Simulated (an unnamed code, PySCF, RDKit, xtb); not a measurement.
# Isomers of InSi2NH8, a sample narrowed down, part 2 of 2

Which of a sample of isomers of InSi2NH8 is the most stable in the gas at 298.15 K, and what are its properties? The sample is small against all isomers, and the most stable one of this formula need not be in it.

xtb, the unnamed code and PySCF; isolated molecules. Earlier steps stand in the parts before.

## (10) c161d at MP2/def2-TZVPP

input.yaml reads:

```yaml
basis:
  gaussian: {orbitals: def2-TZVPP}
crystal:
  periodic: [false, false, false]
  atoms:
    - {symbol: In, position_ang: [-1.509923, -0.534283, 1.501265]}
    - {symbol: N, position_ang: [1.320827, 1.229375, 0.714050]}
    - {symbol: Si, position_ang: [0.077035, 2.338592, 0.268718]}
    - {symbol: Si, position_ang: [1.075107, -0.330984, 1.502278]}
    - {symbol: H, position_ang: [0.135140, 2.760933, -1.163530]}
    - {symbol: H, position_ang: [-0.015606, 3.568929, 1.113625]}
    - {symbol: H, position_ang: [-1.227000, 1.589247, 0.463619]}
    - {symbol: H, position_ang: [2.282061, 1.522532, 0.551934]}
    - {symbol: H, position_ang: [1.703300, -0.336154, 2.866387]}
    - {symbol: H, position_ang: [1.795577, -1.399056, 0.732239]}
    - {symbol: H, position_ang: [-2.329617, -1.269647, 0.159482]}
    - {symbol: H, position_ang: [-2.443398, 0.029630, 2.851840]}
correlation: {method: mp2, frozen_orbitals: {H: 0, In: 4, "N": 1, Si: 5}}
```

Launch:

```console
dft run input.yaml --threads 2 --pin off --max-ram 5220MiB --events-out events.jsonl --progress --plain --runs-dir runs
```

Standard output:

```text
Warning: RAYON_NUM_THREADS=2 ignored (pool sized by the plan → 2); use --threads N
Functional definition: HF
  name "HF"
  exchange = exact_x
  correlation = 0
1767 factors; integrals over basis functions are off by at most 1.1e-3 eV
mean field evaluation 1: about -22479.5952 eV, gradient 3.7e1 eV
mean field evaluation 2: about -22479.7747 eV, gradient 3.7e1 eV
mean field evaluation 4: about -22483.3505 eV, gradient 4.0e0 eV
mean field evaluation 8: about -22483.4236 eV, gradient 1.9e-1 eV
mean field -22483.42377369 eV, -826.2505838710 hartree, gradient 2.2e-6 eV, S^2 0.000000; 0 other end points of the search recorded, 0 dependent functions left out
15 core orbitals not correlated: weight in the atoms' cores, before any rotation towards them, 1.000 or more for the frozen orbitals, at most 0.000 for the correlated occupied ones
reference -22483.42377369 eV, -826.2505838710 hartree; 17, 17 occupied and 245, 245 virtual orbitals, 1767 factors
second order -20.77344893 eV of doubles, -0.00000000 eV of singles
Total energy: -22504.19722262 eV, -827.0139940385 hartree
```

Run time: 20 s. Hardware: 2 threads of Arm Neoverse V1, shared host; peak memory 0.79 GiB.

## (11) c399b at CCSD(T)/def2-SVP

input.yaml reads:

```yaml
crystal:
  periodic: [false, false, false]
  atoms:
    - {symbol: In, position_ang: [1.640587, 1.763129, 0.460344]}
    - {symbol: N, position_ang: [-0.015667, 1.104646, -0.605962]}
    - {symbol: Si, position_ang: [-0.707101, -0.463042, -0.271501]}
    - {symbol: Si, position_ang: [-0.721386, 2.115635, -1.841859]}
    - {symbol: H, position_ang: [-2.143573, -0.358143, 0.144802]}
    - {symbol: H, position_ang: [0.059434, -1.116846, 0.834047]}
    - {symbol: H, position_ang: [-0.662401, -1.359163, -1.472643]}
    - {symbol: H, position_ang: [-2.150587, 2.450518, -1.537022]}
    - {symbol: H, position_ang: [0.052620, 3.391821, -1.939504]}
    - {symbol: H, position_ang: [-0.703698, 1.446964, -3.183653]}
    - {symbol: H, position_ang: [2.196166, 0.637836, 1.630907]}
    - {symbol: H, position_ang: [2.180985, 3.324218, -0.004569]}
basis:
  gaussian: {orbitals: def2-SVP}
correlation: {method: ccsd_t, frozen_orbitals: {H: 0, In: 4, "N": 1, Si: 5}}
```

Launch:

```console
dft run input.yaml --threads 2 --pin off --max-ram 5220MiB --events-out events.jsonl --progress --plain --runs-dir runs
```

Standard output (excerpt; [...] marks lines left out):

```text
Warning: RAYON_NUM_THREADS=2 ignored (pool sized by the plan → 2); use --threads N
[... 2 set-up lines as earlier in the session ...]
[...]
1219 factors; integrals over basis functions are off by at most 1.2e-3 eV
[...]
mean field -22475.87758100 eV, -825.9732664046 hartree, gradient 1.9e-6 eV, S^2 0.000000; 0 other end points of the search recorded, 0 dependent functions left out
15 core orbitals not correlated: weight in the atoms' cores, before any rotation towards them, 1.000 or more for the frozen orbitals, at most 0.000 for the correlated occupied ones
reference -22475.87758100 eV, -825.9732664046 hartree; 17, 17 occupied and 84, 84 virtual orbitals, 1219 factors
second order -12.76496681 eV of doubles, -0.00000000 eV of singles
cycle   1  -13.78616208 eV  change    -1.0e0 eV  update   1.1e-1
[...]
cycle   9  -14.46106629 eV  change   -1.6e-5 eV  update   3.1e-5
perturbative correction -0.42348440 eV, -0.0155627648 hartree
Total energy: -22490.76213169 eV, -826.5202635535 hartree
```

Wall time 19 s (2 threads of Arm Neoverse V1, shared host); peak memory 0.59 GiB.

## (12) Free energies and the winner

Energies in kcal/mol from c399b; G adds the thermal terms to the CCSD(T)/def2-SVP + MP2/def2-TZVPP - MP2/def2-SVP energy. The columns left of the relaxed level are at the tight-binding geometries.

| label | SMILES | spin | GFN2-xTB | HF/STO-3G | r2SCAN-D4/def2-SVP | PBE0-D4/def2-SVP | HF/def2-SVP | MP2/def2-SVP | CCSD(T)/def2-SVP + MP2/def2-TZVPP - MP2/def2-SVP | G | share at equilibrium | T1 |
| --- | --- | --- | --- | --- | --- | --- | --- | --- | --- | --- | --- | --- |
| c399b | [SiH3][N]([SiH3])[InH2] | singlet | 0.0 | 0.0 | 0.0 | 0.0 | 0.0 | 0.0 | 0.0 | 0.0 | 100.0 % | 0.013 |
| c161d | [SiH3]N[SiH2][InH2] | singlet | -1.8 | 11.5 | 3.9 | -0.7 | 4.6 | 7.4 | 4.1 | 4.9 | < 0.1 % | 0.011 |
| c019b | [SiH3][NH][InH][SiH3] | singlet | 6.0 | -0.1 | 2.7 | 2.1 | 6.5 | 6.8 | 5.4 | 6.2 | < 0.1 % | 0.014 |
| c019c | [SiH3][NH][InH][SiH3] | singlet | 7.4 | -1.6 | 3.2 | 2.7 | 6.4 | 7.2 | 5.8 | 6.3 | < 0.1 % | 0.014 |

Lowest found: c399b, `[SiH3][N]([SiH3])[InH2]`, a singlet. Bond lengths: In1–N2 2.077 Å, N2–Si3 1.746 Å, N2–Si4 1.746 Å, Si3–H5 1.499 Å, Si3–H6 1.496 Å, Si3–H7 1.499 Å, Si4–H8 1.499 Å, Si4–H9 1.496 Å, Si4–H10 1.499 Å, In1–H11 1.716 Å, In1–H12 1.716 Å. Some angles: In1–N2–Si3 120.1°, In1–N2–Si4 120.1°, Si3–N2–Si4 119.7°, N2–In1–H11 113.6°, N2–In1–H12 113.6°, N2–Si3–H5 111.7°, N2–Si3–H6 109.3°, N2–Si3–H7 111.8°, N2–Si4–H8 111.8°, N2–Si4–H9 109.3°.

```xyz
12

In    1.6406    1.7631    0.4603
N    -0.0157    1.1046   -0.6060
Si   -0.7071   -0.4630   -0.2715
Si   -0.7214    2.1156   -1.8419
H    -2.1436   -0.3581    0.1448
H     0.0594   -1.1168    0.8340
H    -0.6624   -1.3592   -1.4726
H    -2.1506    2.4505   -1.5370
H     0.0526    3.3918   -1.9395
H    -0.7037    1.4470   -3.1837
H     2.1962    0.6378    1.6309
H     2.1810    3.3242   -0.0046
```

## (13) Density, orbitals and dipole (PBE0/def2-TZVPD)

Edit input.yaml of step 11 so:

```diff
@@ -16,3 +16,8 @@
 basis:
-  gaussian: {orbitals: def2-SVP}
-correlation: {method: ccsd_t, frozen_orbitals: {H: 0, In: 4, "N": 1, Si: 5}}
+  gaussian:
+    orbitals: def2-TZVPD
+hamiltonian:
+  xc: pbe0
+output:
+  forces: true
+  orbitals: {seedname: orbitals}
```

Launch:

```console
dft run input.yaml --threads 2 --pin off --max-ram 5220MiB --events-out events.jsonl --progress --plain --runs-dir runs
```

Standard output (excerpt; [...] marks lines left out):

```text
Warning: RAYON_NUM_THREADS=2 ignored (pool sized by the plan → 2); use --threads N
[... 2 set-up lines as earlier in the session ...]
[...]
1692 factors; their error is unknown
[...]
mean field -22542.59560924 eV, -828.4251087196 hartree, gradient 5.8e-5 eV, S^2 0.000000; 0 other end points of the search recorded, 0 dependent functions left out
[...]
reference -22542.59566064 eV, -828.4251106085 hartree; 32, 32 occupied and 219, 219 virtual orbitals, 1692 factors
Total energy: -22542.59566064 eV, -828.4251106085 hartree
Atom 0 at     1.640587     1.763129     0.460344 Å, force    -0.114074    -0.045243    -0.073446 eV/Å
Atom 1 at    -0.015667     1.104646    -0.605962 Å, force    -0.195893    -0.078726    -0.127237 eV/Å
Atom 2 at    -0.707101    -0.463042    -0.271501 Å, force     0.111018     0.272071    -0.064466 eV/Å
Atom 3 at    -0.721386     2.115635    -1.841859 Å, force     0.114222    -0.181604     0.210890 eV/Å
Atom 4 at    -2.143573    -0.358143     0.144802 Å, force     0.136946     0.000873    -0.039202 eV/Å
Atom 5 at     0.059434    -1.116846     0.834047 Å, force    -0.062127     0.071182    -0.101388 eV/Å
Atom 6 at    -0.662401    -1.359163    -1.472643 Å, force     0.001934     0.092555     0.108281 eV/Å
Atom 7 at    -2.150587     2.450518    -1.537022 Å, force     0.136491    -0.036424    -0.018925 eV/Å
Atom 8 at     0.052620     3.391821    -1.939504 Å, force    -0.062948    -0.121974     0.019097 eV/Å
Atom 9 at    -0.703698     1.446964    -3.183653 Å, force     0.004333     0.055004     0.131230 eV/Å
Atom 10 at     2.196166     0.637836     1.630907 Å, force    -0.035368     0.057118    -0.065647 eV/Å
Atom 11 at     2.180985     3.324218    -0.004569 Å, force    -0.034534    -0.084832     0.020814 eV/Å
Dipole moment:     0.305506     0.121595     0.196925 e Å
```

Run time: 23 s. Hardware: 2 threads of Arm Neoverse V1, shared host; peak memory 0.89 GiB.

## (14) Electronic excitations (TD-PBE0/def2-SVPD)

An in-house driver calls PySCF's response routines at TD-PBE0/def2-SVPD; it has no typed input.

Standard output:

```text
coarse grid: 45808 points
cycle   1  E = -826.0978232059  dE = -1.957e+01  |g| = 2.420e+00  |ddm| = 1.737e+01
cycle   2  E = -763.8980102437  dE =  6.220e+01  |g| = 8.165e+00  |ddm| = 8.194e+01
cycle   3  E = -827.8540392818  dE = -6.396e+01  |g| = 9.085e-01  |ddm| = 8.262e+01
cycle   4  E = -827.8928146405  dE = -3.878e-02  |g| = 1.020e+00  |ddm| = 2.963e+00
cycle   5  E = -828.1308375977  dE = -2.380e-01  |g| = 2.387e-01  |ddm| = 1.213e+00
cycle   6  E = -828.1488648406  dE = -1.803e-02  |g| = 4.233e-02  |ddm| = 5.497e-01
cycle   7  E = -828.1498287776  dE = -9.639e-04  |g| = 1.182e-02  |ddm| = 1.147e-01
cycle   8  E = -828.1498676133  dE = -3.884e-05  |g| = 2.811e-03  |ddm| = 2.696e-02
cycle   9  E = -828.1498703372  dE = -2.724e-06  |g| = 5.744e-04  |ddm| = 6.922e-03
final grid: 91864 points
cycle  10  E = -828.1498340800  dE = -2.099e-07  |g| = 4.419e-04  |ddm| = 5.560e-03
cycle  11  E = -828.1498340903  dE = -1.028e-08  |g| = 4.053e-04  |ddm| = 2.299e-03
cycle  12  E = -828.1498341229  dE = -3.258e-08  |g| = 1.490e-04  |ddm| = 9.388e-04
cycle  13  E = -828.1498341280  dE = -5.172e-09  |g| = 1.707e-05  |ddm| = 1.757e-04
cycle  14  E = -828.1498341281  dE = -7.140e-11  |g| = 3.154e-06  |ddm| = 2.891e-05
converged SCF energy = -828.1498341281

Static polarisability (au): isotropic 100.607, principal 79.273 108.034 114.516

Singlet excitations
state   eV       nm        f      main configurations
  1   4.7593    260.5   0.06925   H->L 0.98
  2   5.4784    226.3   0.01293   H->L+1 0.95
  3   5.5020    225.3   0.00000   H-1->L 0.98
  4   5.6186    220.7   0.01124   H-2->L 0.96
  5   6.3595    195.0   0.00402   H->L+2 0.95
  6   6.5234    190.1   0.00000   H-4->L 0.86, H-3->L 0.11
  7   6.6321    186.9   0.00031   H->L+3 0.80, H->L+6 0.14
  8   6.7249    184.4   0.00446   H-3->L 0.88, H-4->L 0.11

Triplet excitations (Tamm-Dancoff, eV): 4.1569 5.0775 5.0814
```

The roots found:

| excited state | energy (eV) | strength |
| --- | --- | --- |
| 1 | 4.759 | 0.0693 |
| 2 | 5.478 | 0.0129 |
| 3 | 5.502 | 0.0000 |
| 4 | 5.619 | 0.0112 |
| 5 | 6.359 | 0.0040 |
| 6 | 6.523 | 0.0000 |
| 7 | 6.632 | 0.0003 |
| 8 | 6.725 | 0.0045 |

## (15) The cation at the same geometry (PBE0/def2-TZVPD)

Edit input.yaml of step 13 so:

```diff
@@ -16,8 +16,5 @@
 basis:
-  gaussian:
-    orbitals: def2-TZVPD
-hamiltonian:
-  xc: pbe0
-output:
-  forces: true
-  orbitals: {seedname: orbitals}
+  gaussian: {orbitals: def2-TZVPD}
+total_charge: 1
+magnetization: {spin_polarized: true, initial_magnetization: 1}
+hamiltonian: {xc: {name: PBE0}}
```

Launch:

```console
dft run input.yaml --threads 2 --pin off --max-ram 5220MiB --events-out events.jsonl --progress --plain --runs-dir runs
```

Standard output:

```text
Warning: RAYON_NUM_THREADS=2 ignored (pool sized by the plan → 2); use --threads N
[... 2 set-up lines as earlier in the session ...]
  parameter a = 0.25
  parameter kappa = 0.804
  parameter beta = 0.06672455060314922
  exchange = (1 - a)*pbe_x(kappa = kappa, mu = beta*pi^2/3) + a*exact_x
  correlation = pbe_c(beta = beta)
1692 factors; their error is unknown
mean field evaluation 1: about -22513.1467 eV, gradient 6.6e1 eV
mean field evaluation 2: about -22330.9434 eV, gradient 1.4e2 eV
mean field evaluation 4: about -22531.3406 eV, gradient 1.6e1 eV
mean field evaluation 8: about -22533.5211 eV, gradient 4.2e-1 eV
mean field evaluation 16: about -22533.5711 eV, gradient 1.4e-3 eV
mean field -22533.57105752 eV, -828.0934625609 hartree, gradient 3.3e-5 eV, S^2 0.758637; 2 other end points of the search recorded, 0 dependent functions left out
reference -22533.57110352 eV, -828.0934642514 hartree; 32, 31 occupied and 219, 220 virtual orbitals, 1692 factors
Total energy: -22533.57110352 eV, -828.0934642514 hartree
```

Run time: 34 s. Hardware: 2 threads of Arm Neoverse V1, shared host; peak memory 1.1 GiB.

Difference from the parent: 9.02 eV.

## (16) The anion at the same geometry (PBE0/def2-TZVPD)

Edit input.yaml of step 15 so:

```diff
@@ -16,5 +16,11 @@
 basis:
-  gaussian: {orbitals: def2-TZVPD}
-total_charge: 1
-magnetization: {spin_polarized: true, initial_magnetization: 1}
-hamiltonian: {xc: {name: PBE0}}
+  gaussian:
+    orbitals: def2-TZVPD
+total_charge: -1
+magnetization:
+  spin_polarized: true
+  initial_magnetization: 1
+hamiltonian:
+  xc: {name: PBE0}
+scf:
+  lower_state_search: off
```

Launch:

```console
dft run input.yaml --threads 2 --pin off --max-ram 5220MiB --events-out events.jsonl --progress --plain --runs-dir runs
```

Standard output (excerpt; [...] marks lines left out):

```text
Warning: RAYON_NUM_THREADS=2 ignored (pool sized by the plan → 2); use --threads N
[... 2 set-up lines as earlier in the session ...]
[...]
1692 factors; their error is unknown
[...]
mean field -22542.96119941 eV, -828.4385439104 hartree, gradient 7.1e-6 eV, S^2 0.753795; 0 other end points of the search recorded, 0 dependent functions left out
reference -22542.96125473 eV, -828.4385459434 hartree; 33, 32 occupied and 218, 219 virtual orbitals, 1692 factors
Total energy: -22542.96125473 eV, -828.4385459434 hartree
Checks for a lower state left out: stability, starts, cluster_reference, orbital_swaps, neighbouring_geometries, increment
```

Wall time 25 s (2 threads of Arm Neoverse V1, shared host); peak memory 1 GiB.

Parent less the species with the added electron: 0.37 eV.

## (17) The triplet at the same geometry (PBE0/def2-TZVPD)

Edit input.yaml of step 16 so:

```diff
@@ -16,11 +16,4 @@
 basis:
-  gaussian:
-    orbitals: def2-TZVPD
-total_charge: -1
-magnetization:
-  spin_polarized: true
-  initial_magnetization: 1
-hamiltonian:
-  xc: {name: PBE0}
-scf:
-  lower_state_search: off
+  gaussian: {orbitals: def2-TZVPD}
+magnetization: {spin_polarized: true, initial_magnetization: 2}
+hamiltonian: {xc: {name: PBE0}}
```

Launch:

```console
dft run input.yaml --threads 2 --pin off --max-ram 5220MiB --events-out events.jsonl --progress --plain --runs-dir runs
```

Standard output (excerpt; [...] marks lines left out):

```text
Warning: RAYON_NUM_THREADS=2 ignored (pool sized by the plan → 2); use --threads N
[... 7 set-up lines as earlier in the session ...]
1692 factors; their error is unknown
mean field evaluation 1: about -22523.4279 eV, gradient 5.3e1 eV
mean field evaluation 2: about -22389.2165 eV, gradient 1.3e2 eV
mean field evaluation 4: about -22533.9048 eV, gradient 2.0e1 eV
mean field evaluation 8: about -22537.5951 eV, gradient 2.1e0 eV
mean field evaluation 16: about -22538.1377 eV, gradient 1.1e0 eV
mean field evaluation 32: about -22537.2108 eV, gradient 1.1e1 eV
mean field -22538.23144017 eV, -828.2647284643 hartree, gradient 1.5e-5 eV, S^2 2.011665; 8 other end points of the search recorded, 0 dependent functions left out
reference -22538.23149451 eV, -828.2647304613 hartree; 33, 31 occupied and 218, 220 virtual orbitals, 1692 factors
Total energy: -22538.23149451 eV, -828.2647304613 hartree
```

Run time: 71 s. Hardware: 2 threads of Arm Neoverse V1, shared host; peak memory 1.2 GiB.

It lies 4.36 eV above the singlet.

## (18) Results

The summary covers parts 1 to 2.

| quantity | value |
| --- | --- |
| lowest structure found | [SiH3][N]([SiH3])[InH2], singlet |
| next finalist | [SiH3]N[SiH2][InH2], singlet, 4.9 kcal/mol higher in G |
| share at equilibrium, among the finalists | 100.0 % |
| funnel | 29 starts, 18 minima at GFN2-xTB, 12 screening runs, 4 relaxed, 4 ranked |
| dipole moment (PBE0/def2-TZVPD) | 1.84 D |
| HOMO energy (PBE0/def2-TZVPD) | -7.40 eV |
| LUMO energy (PBE0/def2-TZVPD) | -1.74 eV |
| HOMO–LUMO gap (PBE0/def2-TZVPD) | 5.67 eV |
| lowest excitation (TD-PBE0/def2-SVPD) | 4.76 eV (f = 0.069) |
| lowest triplet excitation, same level, Tamm-Dancoff | 4.16 eV |
| vertical ionisation energy | 9.02 eV |
| vertical electron affinity | 0.37 eV |
| vertical triplet less singlet | +4.36 eV |

What this shows: `[SiH3][N]([SiH3])[InH2]` comes out lowest. Among the finalists first place is clear (4.9 kcal/mol); structures outside the list aren't covered. With 5 minima in the window unscreened, the next finalist need not be the second lowest, and margin and share hold for the finalists alone. r2SCAN-D4/def2-SVP, HF/def2-SVP and MP2/def2-SVP already put its bonding pattern lowest among the structures in one piece; GFN2-xTB favours the singlet [SiH3]N[SiH2][InH2] (c161b, not a finalist); HF/STO-3G favours the singlet [NH2][In]([SiH3])[SiH3] (c832b, not a finalist); PBE0-D4/def2-SVP favours the singlet [SiH3]N[SiH2][InH2]. Spin-orbit coupling, which matters for elements this heavy, is left out. 5 minima inside the window were never screened. The search is not exhaustive (a finite list of starts, one conformer a finalist), so a lower isomer can't be ruled out. Only 8 drawn patterns were tried, so whole families of isomers are missing, and the result ranks only the part of this sample that was screened.
